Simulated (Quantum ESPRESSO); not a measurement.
# SiTe (Pm-3m) in Quantum ESPRESSO: a series of runs, part 2 of 2

Quantum ESPRESSO 7.5. The steps go on from the part before.

## (4) Phonons, PBEsol

The input, pw.in:

```
&CONTROL
  calculation = 'scf'
  prefix = 'pwscf'
  outdir = './tmp'
  pseudo_dir = './pseudo'
  tprnfor = .true.
  tstress = .true.
  disk_io = 'low'
/
&SYSTEM
  ibrav = 0
  nat = 2
  ntyp = 2
  ecutwfc = 80
  nbnd = 16
  occupations = 'smearing'
  smearing = 'fd'
  degauss = 0.00367493
/
&ELECTRONS
  conv_thr = 4d-10
  electron_maxstep = 120
  mixing_beta = 0.5
/
ATOMIC_SPECIES
Si    28.0850 Si.upf
Te   127.6000 Te.upf
CELL_PARAMETERS bohr
   7.1203984646    0.0000000000    0.0000000000
   0.0000000000    7.1203984646    0.0000000000
   0.0000000000    0.0000000000    7.1203984646
ATOMIC_POSITIONS bohr
Si     0.0000000000    0.0000000000    0.0000000000
Te     3.5601992323    3.5601992323    3.5601992323
K_POINTS automatic
6 6 6 1 1 1
```

The input, relax.in:

```
&CONTROL
  calculation = 'vc-relax'
  prefix = 'pwscf'
  outdir = './tmp'
  pseudo_dir = './pseudo'
  tprnfor = .true.
  tstress = .true.
  disk_io = 'low'
  nstep = 40
  forc_conv_thr = 0.0001
  etot_conv_thr = 1d-06
/
&SYSTEM
  ibrav = 0
  nat = 2
  ntyp = 2
  ecutwfc = 80
  nbnd = 16
  occupations = 'smearing'
  smearing = 'fd'
  degauss = 0.00367493
/
&ELECTRONS
  conv_thr = 4d-10
  electron_maxstep = 120
  mixing_beta = 0.5
/
&IONS
  ion_dynamics = 'bfgs'
/
&CELL
  cell_dynamics = 'bfgs'
  press = 0
  press_conv_thr = 0.2
/
ATOMIC_SPECIES
Si    28.0850 Si.upf
Te   127.6000 Te.upf
CELL_PARAMETERS bohr
   7.1203984646    0.0000000000    0.0000000000
   0.0000000000    7.1203984646    0.0000000000
   0.0000000000    0.0000000000    7.1203984646
ATOMIC_POSITIONS bohr
Si     0.0000000000    0.0000000000    0.0000000000
Te     3.5601992323    3.5601992323    3.5601992323
K_POINTS automatic
6 6 6 1 1 1
```

The input, scf2.in:

```
&CONTROL
  calculation = 'scf'
  prefix = 'pwscf'
  outdir = './tmp'
  pseudo_dir = './pseudo'
  tprnfor = .true.
  tstress = .true.
  disk_io = 'low'
/
&SYSTEM
  ibrav = 0
  nat = 2
  ntyp = 2
  ecutwfc = 80
  nbnd = 16
  occupations = 'smearing'
  smearing = 'fd'
  degauss = 0.00367493
/
&ELECTRONS
  conv_thr = 1d-13
  electron_maxstep = 120
  mixing_beta = 0.5
  startingpot = 'file'
  startingwfc = 'file'
/
ATOMIC_SPECIES
Si    28.0850 Si.upf
Te   127.6000 Te.upf
CELL_PARAMETERS bohr
   6.5644207572    0.0000000000    0.0000000000
   0.0000000000    6.5644207572    0.0000000000
   0.0000000000    0.0000000000    6.5644207572
ATOMIC_POSITIONS bohr
Si     0.0000000000    0.0000000000    0.0000000000
Te     3.2822103786    3.2822103786    3.2822103786
K_POINTS automatic
6 6 6 1 1 1
```

The input, ph.in:

```
phonons of SiTe
&INPUTPH
  prefix = 'pwscf'
  outdir = './tmp'
  tr2_ph = 1d-18
  fildyn = 'dyn'
  niter_ph = 90
  alpha_mix(1) = 0.4
/
0.0000000000 0.0000000000 0.0000000000
```

The input, dynmat.in:

```
&INPUT
  fildyn = 'dyn'
  asr = 'crystal'
  filout = 'dynmat.disp'
  fileig = 'dynmat.eig'
/
```

Potentials or basis: PseudoDojo 0.4.1 SR PBEsol standard.

On the command line:

```bash
$ OMP_NUM_THREADS=1 pw.x -in pw.in > pw.out
$ OMP_NUM_THREADS=1 pw.x -in relax.in > relax.out
$ OMP_NUM_THREADS=1 pw.x -in scf2.in > scf2.out
$ OMP_NUM_THREADS=1 ph.x -in ph.in > ph.out
$ OMP_NUM_THREADS=1 dynmat.x -in dynmat.in > dynmat.out
```

pw.out:

```text
This program is part of the open-source Quantum ESPRESSO suite
     for quantum simulation of materials; please cite
[... 9 lines left out ...]
     --------------------
     sticks:   dense  smooth     PW     G-vecs:    dense   smooth      PW
     Sum        1305    1305    373                34889    34889    5377

     Using Slab Decomposition

     bravais-lattice index     =            0
     lattice parameter (alat)  =       7.1204  a.u.
     unit-cell volume          =     361.0047 (a.u.)^3
     number of atoms/cell      =            2
     number of atomic types    =            2
     number of electrons       =        20.00
     number of Kohn-Sham states=           16
     kinetic-energy cutoff     =      80.0000  Ry
     charge density cutoff     =     320.0000  Ry
     scf convergence threshold =      4.0E-10
     mixing beta               =       0.5000
     number of iterations used =            8  plain     mixing
[... 124 lines left out ...]
     ethr =  6.94E-11,  avg # of iterations =  2.1

     End of self-consistent calculation

          k = 0.0833 0.0833 0.0833 (  4361 PWs)   bands (ev):

   -28.7136 -28.7136 -28.7039 -28.7039 -28.7039  -4.3074   2.4298   6.0627
     6.0627   7.2463  11.5640  12.1412  12.1412  12.5701  12.5701  17.8511
[... 43 lines left out ...]
   -28.7074 -28.7074 -28.7074 -28.7025 -28.7025  -1.8374   2.3125   4.7600
     4.8734   4.8734   7.1543   7.1543   8.1568  19.1463  20.3910  20.3913

     the Fermi energy is     8.0468 ev

!    total energy              =    -217.72322180 Ry
     estimated scf accuracy    <          8.9E-11 Ry
     smearing contrib. (-TS)   =      -0.00182619 Ry
     internal energy E=F+TS    =    -217.72139561 Ry

     The total energy is F=E-TS. E is the sum of the following terms:
     one-electron contribution =    -100.83128043 Ry
     hartree contribution      =      57.48442429 Ry
     xc contribution           =     -51.57344583 Ry
     ewald contribution        =    -122.80109364 Ry

     convergence has been achieved in   7 iterations

     Forces acting on atoms (cartesian axes, Ry/au):

     atom    1 type  1   force =     0.00000000    0.00000000    0.00000000
     atom    2 type  2   force =     0.00000000    0.00000000    0.00000000

     Total force =     0.000000     Total SCF correction =     0.000000

     Computing stress (Cartesian axis) and pressure

          total   stress  (Ry/bohr**3)                   (kbar)     P=      -82.00
  -0.00055741   0.00000000   0.00000000          -82.00        0.00        0.00
   0.00000000  -0.00055741   0.00000000            0.00      -82.00        0.00
   0.00000000   0.00000000  -0.00055741            0.00        0.00      -82.00

=------------------------------------------------------------------------------=
   JOB DONE.
=------------------------------------------------------------------------------=
```

scf2.out:

```text
This program is part of the open-source Quantum ESPRESSO suite
     for quantum simulation of materials; please cite
[... 9 lines left out ...]
     --------------------
     sticks:   dense  smooth     PW     G-vecs:    dense   smooth      PW
     Sum        1101    1101    325                27369    27369    4337
[... 182 lines left out ...]
  -0.00000008   0.00000000   0.00000000           -0.01        0.00        0.00
   0.00000000  -0.00000008   0.00000000            0.00       -0.01        0.00
   0.00000000   0.00000000  -0.00000008            0.00        0.00       -0.01

=------------------------------------------------------------------------------=
   JOB DONE.
=------------------------------------------------------------------------------=
```

Wall time 7 min (1 thread of Intel Xeon at 2.50GHz (Skylake/Cascade Lake), shared host); peak memory 0.08 GiB.

What came out:

```
Free energy                            : -2962.6606 eV
Relaxed volume                         : 20.96 Å³/atom
Relaxed cell                           : a = 3.474 Å, b = 3.474 Å, c = 3.474 Å, α = 90.00°, β = 90.00°, γ = 90.00°
Space group after relaxing (to 0.05 Å) : Pm-3m (No. 221)
Pressure after relaxing                : 0.0 GPa
Band gap on the k mesh                 : none (metal or under the smearing width)
Highest phonon frequency at Γ          : 87 cm⁻¹
```

Step by step:
| step | energy change (eV) | largest force (eV/Å) | pressure (GPa) | volume (Å³) |
| --- | --- | --- | --- | --- |
| 1 | 0.0000 | 0.0000 | -8.20 | 53.50 |
| 2 | -0.1081 | 0.0000 | -7.46 | 51.29 |
| 3 | -0.2408 | 0.0000 | -5.84 | 48.10 |
| 4 | -0.3719 | 0.0000 | -2.64 | 43.56 |
| 5 | -0.3722 | 0.0000 | 3.05 | 40.42 |
| 6 | -0.3860 | 0.0000 | -0.07 | 41.96 |
| 7 | -0.3861 | 0.0000 | 0.01 | 41.92 |

Final structure:
```yaml
crystal:
  lattice:
    - [3.47374, 0.00000, 0.00000]
    - [0.00000, 3.47374, 0.00000]
    - [0.00000, 0.00000, 3.47374]
  atoms:
    - { symbol: Si, position: [0.00000, 0.00000, 0.00000] }
    - { symbol: Te, position: [0.50000, 0.50000, 0.50000] }
```

Levels at points of the mesh, in eV from the Fermi level:
| k point | band 6 | band 7 | band 8 | band 9 | band 10 | band 11 | band 12 | band 13 | band 14 | band 15 |
| --- | --- | --- | --- | --- | --- | --- | --- | --- | --- | --- |
| (0.08, 0.08, 0.08) | -14.24 | -5.20 | -2.76 | -2.76 | -0.75 | 3.59 | 3.59 | 4.80 | 5.93 | 5.93 |

Phonon frequencies in cm⁻¹ (negative: imaginary):
```
              q point        frequencies
(0.000, 0.000, 0.000)  -9 -9 -9 87 87 87
```

Optical modes at Γ, degenerate ones joined:
```csv
cm⁻¹,components,symmetry,active in
86,3,T1u,IR
```

Caveat: the mesh is thin for the phonons of a metal; the volume moved by over 15 % at a fixed basis, so the end points are rough.

## (5) The runs side by side

| level | potentials or basis | form of the LDA correlation | gap on the mesh (eV) | pressure (GPa) |
| --- | --- | --- | --- | --- |
| LDA | PseudoDojo 0.4.1 SR LDA standard | PW92 | none | 0.0 |
| PBE | PseudoDojo 0.4.1 SR PBE standard | - | none | 0.0 |
| PBEsol | PseudoDojo 0.4.1 SR PBEsol standard | - | none | 0.0 |

Alike in all rows: task phonons; no spin polarisation; cell relaxed; k mesh 6 × 6 × 6, shifted; cutoff (eV) 1088; smearing fermi-dirac 0.05 eV.

Caveats: the mesh is thin for the phonons of a metal; the volume moved by over 15 % at a fixed basis, so the end points are rough.

Absolute energies hang on the potentials; compare differences alone.
